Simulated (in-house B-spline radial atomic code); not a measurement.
# Mc⁶⁹⁺: G0W0 and RPA against the share of exact exchange in the start

How do the highest level of Mc⁶⁹⁺ and its G0W0 correction move as exact exchange is mixed into PBE?

Method: RPA, second order, AC-SOSEX and G0W0 (contour deformation) on a scalar-relativistic mean field, all electrons; no spin-orbit coupling, Breit or QED terms, no two-electron picture change. Code: an in-house B-spline radial atomic code, version 1.

**1. The system**

```
element                  : moscovium (Z = 115)
charge                   : +69
electrons                : 46
configuration            : [Kr] 4d10 (taken from the isoelectronic series)
Hamiltonian              : scalar-relativistic (spin-free one-electron X2C), finite nucleus
shares of exact exchange : 0.00, 0.10, 0.20, 0.30, 0.40, 0.50, 0.60, 0.70, 0.80, 0.90, 1.00
```

Outer shells as boxes (Hund's rule):

Mc69+
```
[Kr] core
4d [↑↓][↑↓][↑↓][↑↓][↑↓]
```

**2. 0 % exact exchange**

Settings, as recorded:

```ini
Z = 115
electrons = 46.0
configuration = [Kr] 4d10
hamiltonian = x2c
method = pbeh
lmax = 9
exact_exchange_fraction = 0.0
rms_radius = 6.103572572549927
spin_polarised = False
box_radius = 1.65
intervals = 59
```

Command:

```bash
python run_gw.py task.json out
```

One command runs all members of the session, one after another, from task.json.

From the run's result record (rounded, not every field):

```text
status: converged
energies [hartree]:
  mean_field: -46575.48692
  exx_total: -46560.34708
  exchange: -569.6595471
  rpa: -4.9568419
  rpa_summed: -4.8771445
  direct_second_order: -5.213206
  second_order_exchange: 1.4710318
  sosex: 1.4359046
rpa_by_multipole [hartree]: [-1.03281, -1.9081, -0.760178, -0.535254, -0.28309, -0.188117, -0.0890271, -0.0494007, -0.0208432, -0.00802237, -0.00194681, -0.000351249]
polarisability [bohr^3: independent particles, RPA]: [0.0101657, 0.00736835]
gap [hartree]: 18.5521
levels [hartree]:
  - {"name": "4d", "occ": 1, "e": -193.8337, "sx": -8.329054, "vxc": -6.416662, "sc": -0.02095982, "z": 0.9947794, "qp": -195.7713, "tail": -0.004228569}
  - {"name": "4p", "occ": 1, "e": -220.084, "sx": -10.06986, "vxc": -6.884318, "sc": -0.446787, "z": 0.9309846, "qp": -223.7198, "tail": -0.00347251}
  - {"name": "4s", "occ": 1, "e": -256.9694, "sx": -11.89186, "vxc": -7.910994, "sc": -0.2202299, "z": 0.9733122, "qp": -261.1739, "tail": -0.003429473}
  - {"name": "3d", "occ": 1, "e": -397.4277, "sx": -17.37857, "vxc": -12.25554, "sc": 0.4497249, "z": 0.9831649, "qp": -402.105, "tail": -0.004075301}
  - {"name": "4f", "occ": 0, "e": -175.2816, "sx": -4.019557, "vxc": -6.218485, "sc": -0.1742826, "z": 0.9962315, "qp": -173.2627, "tail": -0.005724178}
```

Wall time 3.2 s (1 thread of Arm Neoverse N1, shared host); peak memory 0.15 GiB.

In the record, exx_total is the Hartree-Fock functional on the start's orbitals, rpa_summed the RPA energy up to lmax and rpa the same with the tail beyond it, gap the smallest same-spin excitation energy of the start. For a level, e is the start's value, sx and sc the exchange and correlation self-energies, vxc the start's own term, z the quasi-particle weight, and qp = e + sx − vxc + sc + tail. Deeper levels of weight under 0.85 meet poles of the self-energy and are not shown.

The 4d level moves from -5274.48 to -5327.21 eV (weight 0.99).

The largest part of the RPA energy comes from multipole 1 (39 % of the sum).

**3. 10 % exact exchange**

The settings differ from step 2 so:

```diff
@@ -6,3 +6,3 @@
 lmax = 9
-exact_exchange_fraction = 0.0
+exact_exchange_fraction = 0.1
 rms_radius = 6.103572572549927
```

Main fields:

```text
status: converged
energies [hartree]:
  mean_field: -46574.26783
  exx_total: -46560.36404
  exchange: -569.6574433
  rpa: -4.9385093
  rpa_summed: -4.8588617
  direct_second_order: -5.1898132
  second_order_exchange: 1.4658146
  sosex: 1.4313179
rpa_by_multipole [hartree]: [-1.03029, -1.89724, -0.758175, -0.533614, -0.282522, -0.187599, -0.0889225, -0.0493586, -0.0208287, -0.00801741, -0.00194572, -0.000351062]
polarisability [bohr^3: independent particles, RPA]: [0.00998496, 0.00727851]
gap [hartree]: 18.96352
levels [hartree]:
  - {"name": "4d", "occ": 1, "e": -194.0346, "sx": -8.32707, "vxc": -6.615163, "sc": -0.0214089, "z": 0.9948921, "qp": -195.7721, "tail": -0.004225923}
  - {"name": "4p", "occ": 1, "e": -220.4128, "sx": -10.06947, "vxc": -7.211792, "sc": -0.4947742, "z": 0.9210636, "qp": -223.7687, "tail": -0.003433254}
  - {"name": "4s", "occ": 1, "e": -257.3778, "sx": -11.88717, "vxc": -8.31379, "sc": -0.2420088, "z": 0.9717758, "qp": -261.1966, "tail": -0.003421772}
  - {"name": "4f", "occ": 0, "e": -175.0711, "sx": -4.016773, "vxc": -6.002896, "sc": -0.1735346, "z": 0.9962997, "qp": -173.2642, "tail": -0.005718373}
```

Run time: 3.2 s. Hardware: 1 thread of Arm Neoverse N1, shared host; peak memory 0.15 GiB.

The 4d level moves from -5279.95 to -5327.23 eV (weight 0.99).

**4. 20 % exact exchange**

The settings differ from step 3 so:

```diff
@@ -6,3 +6,3 @@
 lmax = 9
-exact_exchange_fraction = 0.1
+exact_exchange_fraction = 0.2
 rms_radius = 6.103572572549927
```

Main fields:

```text
status: converged
energies [hartree]:
  mean_field: -46573.05054
  exx_total: -46560.37917
  exchange: -569.6553349
  rpa: -4.9205523
  rpa_summed: -4.8409543
  direct_second_order: -5.1670306
  second_order_exchange: 1.4607184
  sosex: 1.4268241
rpa_by_multipole [hartree]: [-1.02777, -1.88668, -0.756191, -0.532002, -0.281957, -0.187092, -0.0888183, -0.0493166, -0.0208142, -0.00801245, -0.00194462, -0.000350876]
polarisability [bohr^3: independent particles, RPA]: [0.00981164, 0.00719128]
gap [hartree]: 19.37476
levels [hartree]:
  - {"name": "4d", "occ": 1, "e": -194.2354, "sx": -8.32509, "vxc": -6.813648, "sc": -0.02184561, "z": 0.9950007, "qp": -195.773, "tail": -0.004223266}
  - {"name": "4p", "occ": 1, "e": -220.7417, "sx": -10.06906, "vxc": -7.53935, "sc": -0.5496266, "z": 0.9090033, "qp": -223.8245, "tail": -0.003386067}
  - {"name": "4s", "occ": 1, "e": -257.7861, "sx": -11.88249, "vxc": -8.716628, "sc": -0.2650586, "z": 0.9700223, "qp": -261.2205, "tail": -0.003413316}
  - {"name": "4f", "occ": 0, "e": -174.8607, "sx": -4.013989, "vxc": -5.787631, "sc": -0.1727912, "z": 0.9963658, "qp": -173.2655, "tail": -0.005712559}
```

It took 3.3 s on 1 thread of Arm Neoverse N1, shared host; peak memory 0.15 GiB.

The 4d level moves from -5285.42 to -5327.25 eV (weight 1.00).

**5. 30 % exact exchange**

The settings differ from step 4 so:

```diff
@@ -6,3 +6,3 @@
 lmax = 9
-exact_exchange_fraction = 0.2
+exact_exchange_fraction = 0.3
 rms_radius = 6.103572572549927
```

Main fields:

```text
status: converged
energies [hartree]:
  mean_field: -46571.83505
  exx_total: -46560.39249
  exchange: -569.6532221
  rpa: -4.9029527
  rpa_summed: -4.8234044
  direct_second_order: -5.1448237
  second_order_exchange: 1.4557365
  sosex: 1.4224184
rpa_by_multipole [hartree]: [-1.02527, -1.87641, -0.754226, -0.530416, -0.281397, -0.186595, -0.0887144, -0.0492746, -0.0207997, -0.00800751, -0.00194352, -0.000350691]
polarisability [bohr^3: independent particles, RPA]: [0.00964522, 0.00710654]
gap [hartree]: 19.78583
levels [hartree]:
  - {"name": "4d", "occ": 1, "e": -194.4363, "sx": -8.323115, "vxc": -7.012118, "sc": -0.02227046, "z": 0.9951055, "qp": -195.7738, "tail": -0.004220599}
  - {"name": "4p", "occ": 1, "e": -221.0708, "sx": -10.06865, "vxc": -7.86699, "sc": -0.6128566, "z": 0.8942388, "qp": -223.8886, "tail": -0.003368067}
  - {"name": "4s", "occ": 1, "e": -258.1945, "sx": -11.87783, "vxc": -9.119508, "sc": -0.2895537, "z": 0.9680214, "qp": -261.2458, "tail": -0.003404}
  - {"name": "3d", "occ": 1, "e": -398.9919, "sx": -17.38456, "vxc": -13.82262, "sc": 0.4630474, "z": 0.9027432, "qp": -402.0945, "tail": -0.003726947}
  - {"name": "4f", "occ": 0, "e": -174.6504, "sx": -4.011204, "vxc": -5.572692, "sc": -0.1720523, "z": 0.9964298, "qp": -173.2667, "tail": -0.005706737}
```

Run time: 3.3 s. Hardware: 1 thread of Arm Neoverse N1, shared host; peak memory 0.15 GiB.

Highest level 4d: -5290.88 eV in the start, -5327.28 eV after G0W0, weight 1.00.

**6. 40 % exact exchange**

The settings differ from step 5 so:

```diff
@@ -6,3 +6,3 @@
 lmax = 9
-exact_exchange_fraction = 0.3
+exact_exchange_fraction = 0.4
 rms_radius = 6.103572572549927
```

Main fields:

```text
status: converged
energies [hartree]:
  mean_field: -46570.62135
  exx_total: -46560.404
  exchange: -569.6511048
  rpa: -4.8856939
  rpa_summed: -4.8061952
  direct_second_order: -5.1231606
  second_order_exchange: 1.4508631
  sosex: 1.4180966
rpa_by_multipole [hartree]: [-1.02278, -1.8664, -0.752279, -0.528856, -0.280841, -0.186108, -0.088611, -0.0492328, -0.0207852, -0.00800256, -0.00194243, -0.000350505]
polarisability [bohr^3: independent particles, RPA]: [0.0094853, 0.00702418]
gap [hartree]: 20.19674
levels [hartree]:
  - {"name": "4d", "occ": 1, "e": -194.6371, "sx": -8.321144, "vxc": -7.210572, "sc": -0.02268398, "z": 0.9952065, "qp": -195.7746, "tail": -0.004217921}
  - {"name": "4p", "occ": 1, "e": -221.3999, "sx": -10.06824, "vxc": -8.194711, "sc": -0.6863016, "z": 0.8760706, "qp": -223.963, "tail": -0.003259041}
  - {"name": "4s", "occ": 1, "e": -258.6028, "sx": -11.87318, "vxc": -9.52243, "sc": -0.3156944, "z": 0.9657357, "qp": -261.2727, "tail": -0.003393695}
  - {"name": "3d", "occ": 1, "e": -399.5134, "sx": -17.38654, "vxc": -14.34515, "sc": 0.4339086, "z": 0.9644189, "qp": -402.1249, "tail": -0.003990984}
  - {"name": "4f", "occ": 0, "e": -174.4404, "sx": -4.008418, "vxc": -5.358078, "sc": -0.1713178, "z": 0.9964918, "qp": -173.2677, "tail": -0.005700906}
```

Wall time 3.2 s (1 thread of Arm Neoverse N1, shared host); peak memory 0.15 GiB.

Highest level 4d: -5296.35 eV in the start, -5327.30 eV after G0W0, weight 1.00.

**7. 50 % exact exchange**

The settings differ from step 6 so:

```diff
@@ -6,3 +6,3 @@
 lmax = 9
-exact_exchange_fraction = 0.4
+exact_exchange_fraction = 0.5
 rms_radius = 6.103572572549927
```

Main fields:

```text
status: converged
energies [hartree]:
  mean_field: -46569.40945
  exx_total: -46560.41369
  exchange: -569.6489832
  rpa: -4.8687572
  rpa_summed: -4.7893078
  direct_second_order: -5.1020089
  second_order_exchange: 1.4460923
  sosex: 1.4138515
rpa_by_multipole [hartree]: [-1.02031, -1.85665, -0.750349, -0.52732, -0.280289, -0.185631, -0.0885078, -0.0491911, -0.0207708, -0.00799763, -0.00194134, -0.00035032]
polarisability [bohr^3: independent particles, RPA]: [0.00933148, 0.0069441]
gap [hartree]: 20.60747
levels [hartree]:
  - {"name": "4d", "occ": 1, "e": -194.8379, "sx": -8.319178, "vxc": -7.409011, "sc": -0.02309827, "z": 0.995304, "qp": -195.7754, "tail": -0.004216283}
  - {"name": "4p", "occ": 1, "e": -221.7291, "sx": -10.06782, "vxc": -8.522515, "sc": -0.7724001, "z": 0.853604, "qp": -224.05, "tail": -0.00317417}
  - {"name": "4s", "occ": 1, "e": -259.0112, "sx": -11.86855, "vxc": -9.925394, "sc": -0.3437459, "z": 0.9631204, "qp": -261.3015, "tail": -0.003383123}
  - {"name": "3d", "occ": 1, "e": -400.035, "sx": -17.38853, "vxc": -14.86776, "sc": 0.4258095, "z": 0.9864624, "qp": -402.134, "tail": -0.004073149}
  - {"name": "4f", "occ": 0, "e": -174.2304, "sx": -4.005631, "vxc": -5.143787, "sc": -0.1705962, "z": 0.9965521, "qp": -173.2686, "tail": -0.00569633}
```

Wall time 3.1 s (1 thread of Arm Neoverse N1, shared host); peak memory 0.15 GiB.

The 4d level moves from -5301.81 to -5327.32 eV (weight 1.00).

**8. 60 % exact exchange**

The settings differ from step 7 so:

```diff
@@ -6,3 +6,3 @@
 lmax = 9
-exact_exchange_fraction = 0.5
+exact_exchange_fraction = 0.6
 rms_radius = 6.103572572549927
```

Main fields:

```text
status: converged
energies [hartree]:
  mean_field: -46568.19934
  exx_total: -46560.42159
  exchange: -569.6468572
  rpa: -4.8521343
  rpa_summed: -4.7727344
  direct_second_order: -5.081348
  second_order_exchange: 1.441419
  sosex: 1.4096859
rpa_by_multipole [hartree]: [-1.01785, -1.84715, -0.748437, -0.525808, -0.279741, -0.185162, -0.088405, -0.0491494, -0.0207564, -0.0079927, -0.00194025, -0.000350135]
polarisability [bohr^3: independent particles, RPA]: [0.0091834, 0.00686619]
gap [hartree]: 21.01804
levels [hartree]:
  - {"name": "4d", "occ": 1, "e": -195.0387, "sx": -8.317216, "vxc": -7.607434, "sc": -0.02349021, "z": 0.9953981, "qp": -195.7762, "tail": -0.004213566}
  - {"name": "4s", "occ": 1, "e": -259.4195, "sx": -11.86393, "vxc": -10.3284, "sc": -0.3739173, "z": 0.960119, "qp": -261.3324, "tail": -0.003394764}
  - {"name": "3d", "occ": 1, "e": -400.5567, "sx": -17.3905, "vxc": -15.39046, "sc": 0.4169741, "z": 0.9887115, "qp": -402.1438, "tail": -0.00408921}
  - {"name": "4f", "occ": 0, "e": -174.0207, "sx": -4.002843, "vxc": -4.929821, "sc": -0.1698703, "z": 0.9966105, "qp": -173.2693, "tail": -0.005690456}
```

Run time: 3.1 s. Hardware: 1 thread of Arm Neoverse N1, shared host; peak memory 0.15 GiB.

Highest level 4d: -5307.27 eV in the start, -5327.34 eV after G0W0, weight 1.00.

**9. 70 % exact exchange**

The settings differ from step 8 so:

```diff
@@ -6,3 +6,3 @@
 lmax = 9
-exact_exchange_fraction = 0.6
+exact_exchange_fraction = 0.7
 rms_radius = 6.103572572549927
```

Main fields:

```text
status: converged
energies [hartree]:
  mean_field: -46566.99101
  exx_total: -46560.42769
  exchange: -569.6447269
  rpa: -4.8358085
  rpa_summed: -4.7564579
  direct_second_order: -5.0611495
  second_order_exchange: 1.4368384
  sosex: 1.405593
rpa_by_multipole [hartree]: [-1.0154, -1.83787, -0.746543, -0.524318, -0.279197, -0.184701, -0.0883026, -0.0491079, -0.020742, -0.00798779, -0.00193916, -0.00034995]
polarisability [bohr^3: independent particles, RPA]: [0.00904075, 0.00679037]
gap [hartree]: 21.42843
levels [hartree]:
  - {"name": "4d", "occ": 1, "e": -195.2395, "sx": -8.315258, "vxc": -7.805842, "sc": -0.02387215, "z": 0.995489, "qp": -195.777, "tail": -0.004210841}
  - {"name": "4s", "occ": 1, "e": -259.8279, "sx": -11.85932, "vxc": -10.73145, "sc": -0.4065375, "z": 0.9566666, "qp": -261.3656, "tail": -0.003375159}
  - {"name": "3d", "occ": 1, "e": -401.0784, "sx": -17.39247, "vxc": -15.91324, "sc": 0.4091268, "z": 0.9893871, "qp": -402.1526, "tail": -0.004091594}
  - {"name": "4f", "occ": 0, "e": -173.8111, "sx": -4.000054, "vxc": -4.716179, "sc": -0.1691487, "z": 0.9966671, "qp": -173.2698, "tail": -0.005684578}
```

Wall time 3.3 s (1 thread of Arm Neoverse N1, shared host); peak memory 0.15 GiB.

The 4d level moves from -5312.74 to -5327.36 eV (weight 1.00).

**10. 80 % exact exchange**

The settings differ from step 9 so:

```diff
@@ -6,3 +6,3 @@
 lmax = 9
-exact_exchange_fraction = 0.7
+exact_exchange_fraction = 0.8
 rms_radius = 6.103572572549927
```

Main fields:

```text
status: converged
energies [hartree]:
  mean_field: -46565.78448
  exx_total: -46560.43199
  exchange: -569.6425924
  rpa: -4.8197671
  rpa_summed: -4.7404657
  direct_second_order: -5.0413903
  second_order_exchange: 1.4323461
  sosex: 1.4015696
rpa_by_multipole [hartree]: [-1.01296, -1.82882, -0.744665, -0.522849, -0.278656, -0.184249, -0.0882006, -0.0490665, -0.0207277, -0.00798288, -0.00193807, -0.000349766]
polarisability [bohr^3: independent particles, RPA]: [0.0089032, 0.00671654]
gap [hartree]: 21.83866
levels [hartree]:
  - {"name": "4d", "occ": 1, "e": -195.4403, "sx": -8.313305, "vxc": -8.004236, "sc": -0.02424448, "z": 0.9955769, "qp": -195.7778, "tail": -0.00420811}
  - {"name": "4s", "occ": 1, "e": -260.2362, "sx": -11.85473, "vxc": -11.13453, "sc": -0.4419885, "z": 0.9526794, "qp": -261.4017, "tail": -0.0033532}
  - {"name": "3d", "occ": 1, "e": -401.6002, "sx": -17.39444, "vxc": -16.4361, "sc": 0.4016011, "z": 0.9894873, "qp": -402.161, "tail": -0.004090398}
  - {"name": "4f", "occ": 0, "e": -173.6016, "sx": -3.997264, "vxc": -4.502859, "sc": -0.1684313, "z": 0.9967222, "qp": -173.2702, "tail": -0.005678693}
```

It took 3.2 s on 1 thread of Arm Neoverse N1, shared host; peak memory 0.15 GiB.

G0W0 moves 4d down by 9.18 eV, to -5327.39 eV.

**11. 90 % exact exchange**

The settings differ from step 10 so:

```diff
@@ -6,3 +6,3 @@
 lmax = 9
-exact_exchange_fraction = 0.8
+exact_exchange_fraction = 0.9
 rms_radius = 6.103572572549927
```

Main fields:

```text
status: converged
energies [hartree]:
  mean_field: -46564.57973
  exx_total: -46560.4345
  exchange: -569.6404538
  rpa: -4.8039981
  rpa_summed: -4.7247458
  direct_second_order: -5.0220488
  second_order_exchange: 1.4279378
  sosex: 1.3976127
rpa_by_multipole [hartree]: [-1.01054, -1.81998, -0.742804, -0.521401, -0.278119, -0.183804, -0.088099, -0.0490251, -0.0207134, -0.00797798, -0.00193698, -0.000349581]
polarisability [bohr^3: independent particles, RPA]: [0.00877049, 0.00664462]
gap [hartree]: 22.24872
levels [hartree]:
  - {"name": "4d", "occ": 1, "e": -195.6411, "sx": -8.311357, "vxc": -8.202614, "sc": -0.02460755, "z": 0.9956618, "qp": -195.7786, "tail": -0.004205372}
  - {"name": "4s", "occ": 1, "e": -260.6445, "sx": -11.85016, "vxc": -11.53766, "sc": -0.4807102, "z": 0.9480557, "qp": -261.441, "tail": -0.003328998}
  - {"name": "3d", "occ": 1, "e": -402.122, "sx": -17.3964, "vxc": -16.95904, "sc": 0.3940651, "z": 0.989099, "qp": -402.1694, "tail": -0.004086951}
  - {"name": "4f", "occ": 0, "e": -173.3924, "sx": -3.994474, "vxc": -4.289862, "sc": -0.1677182, "z": 0.9967757, "qp": -173.2704, "tail": -0.005672804}
```

Wall time 3.3 s (1 thread of Arm Neoverse N1, shared host); peak memory 0.15 GiB.

G0W0 moves 4d down by 3.74 eV, to -5327.41 eV.

**12. 100 % exact exchange**

The settings differ from step 11 so:

```diff
@@ -6,3 +6,3 @@
 lmax = 9
-exact_exchange_fraction = 0.9
+exact_exchange_fraction = 1.0
 rms_radius = 6.103572572549927
```

Main fields:

```text
status: converged
energies [hartree]:
  mean_field: -46563.37676
  exx_total: -46560.43524
  exchange: -569.638311
  rpa: -4.7884904
  rpa_summed: -4.7092872
  direct_second_order: -5.003105
  second_order_exchange: 1.4236098
  sosex: 1.3937194
rpa_by_multipole [hartree]: [-1.00813, -1.81133, -0.740958, -0.519973, -0.277586, -0.183366, -0.0879976, -0.0489839, -0.0206991, -0.00797309, -0.0019359, -0.000349397]
polarisability [bohr^3: independent particles, RPA]: [0.00864235, 0.00657454]
gap [hartree]: 22.65861
levels [hartree]:
  - {"name": "4d", "occ": 1, "e": -195.8419, "sx": -8.309412, "vxc": -8.400977, "sc": -0.02496172, "z": 0.995744, "qp": -195.7795, "tail": -0.004202629}
  - {"name": "4s", "occ": 1, "e": -261.0528, "sx": -11.8456, "vxc": -11.94083, "sc": -0.5232275, "z": 0.9426692, "qp": -261.4841, "tail": -0.003302955}
  - {"name": "3d", "occ": 1, "e": -402.6439, "sx": -17.39836, "vxc": -17.48207, "sc": 0.3858562, "z": 0.9858663, "qp": -402.1784, "tail": -0.00407383}
  - {"name": "4f", "occ": 0, "e": -173.1832, "sx": -3.991682, "vxc": -4.077188, "sc": -0.1670093, "z": 0.9968276, "qp": -173.2704, "tail": -0.00566691}
```

Run time: 3.3 s. Hardware: 1 thread of Arm Neoverse N1, shared host; peak memory 0.15 GiB.

G0W0 moves 4d up by 1.70 eV, to -5327.43 eV.

**13. All runs in one table**

| share | level | mean field (eV) | G0W0 (eV) | weight | RPA (hartree) | RPA+SOSEX (hartree) | α, direct RPA (bohr³) | time |
| --- | --- | --- | --- | --- | --- | --- | --- | --- |
| 0.00 | 4d | -5274.48 | -5327.21 | 0.995 | -4.95684 | -3.52094 | 0.007368 | 3.2 s |
| 0.10 | 4d | -5279.95 | -5327.23 | 0.995 | -4.93851 | -3.50719 | 0.007279 | 3.2 s |
| 0.20 | 4d | -5285.42 | -5327.25 | 0.995 | -4.92055 | -3.49373 | 0.007191 | 3.3 s |
| 0.30 | 4d | -5290.88 | -5327.28 | 0.995 | -4.90295 | -3.48053 | 0.007107 | 3.3 s |
| 0.40 | 4d | -5296.35 | -5327.30 | 0.995 | -4.88569 | -3.46760 | 0.007024 | 3.2 s |
| 0.50 | 4d | -5301.81 | -5327.32 | 0.995 | -4.86876 | -3.45491 | 0.006944 | 3.1 s |
| 0.60 | 4d | -5307.27 | -5327.34 | 0.995 | -4.85213 | -3.44245 | 0.006866 | 3.1 s |
| 0.70 | 4d | -5312.74 | -5327.36 | 0.995 | -4.83581 | -3.43022 | 0.006790 | 3.3 s |
| 0.80 | 4d | -5318.20 | -5327.39 | 0.996 | -4.81977 | -3.41820 | 0.006717 | 3.2 s |
| 0.90 | 4d | -5323.67 | -5327.41 | 0.996 | -4.80400 | -3.40639 | 0.006645 | 3.3 s |
| 1.00 | 4d | -5329.13 | -5327.43 | 0.996 | -4.78849 | -3.39477 | 0.006575 | 3.3 s |

Times are single runs on a shared host.

**14. Summary of results**

| quantity | value |
| --- | --- |
| highest level, mean field (range over the runs) | -5329.13 to -5274.48 eV |
| highest level, G0W0 (range over the runs) | -5327.43 to -5327.21 eV |
| RPA correlation energy | -4.957 to -4.788 hartree |
| RPA+SOSEX | -3.5209 to -3.3948 hartree |

In words: The starts spread the highest level over 54.6 eV; after G0W0 0.22 eV remain, 0.40 % of that. Without exact exchange the level is bound too weakly, and G0W0 lowers it by 53 eV. The correction changes sign near 97 % exact exchange, where the start's level already equals its G0W0 level. The RPA energy is largest in size at 0 % exact exchange and smallest at 100 % exact exchange, 3.4 % apart; over the runs it loosely follows the gap of the start, as smaller excitation energies give more correlation. Spin-orbit coupling, which splits the 4d shell strongly in so heavy an element, is left out.
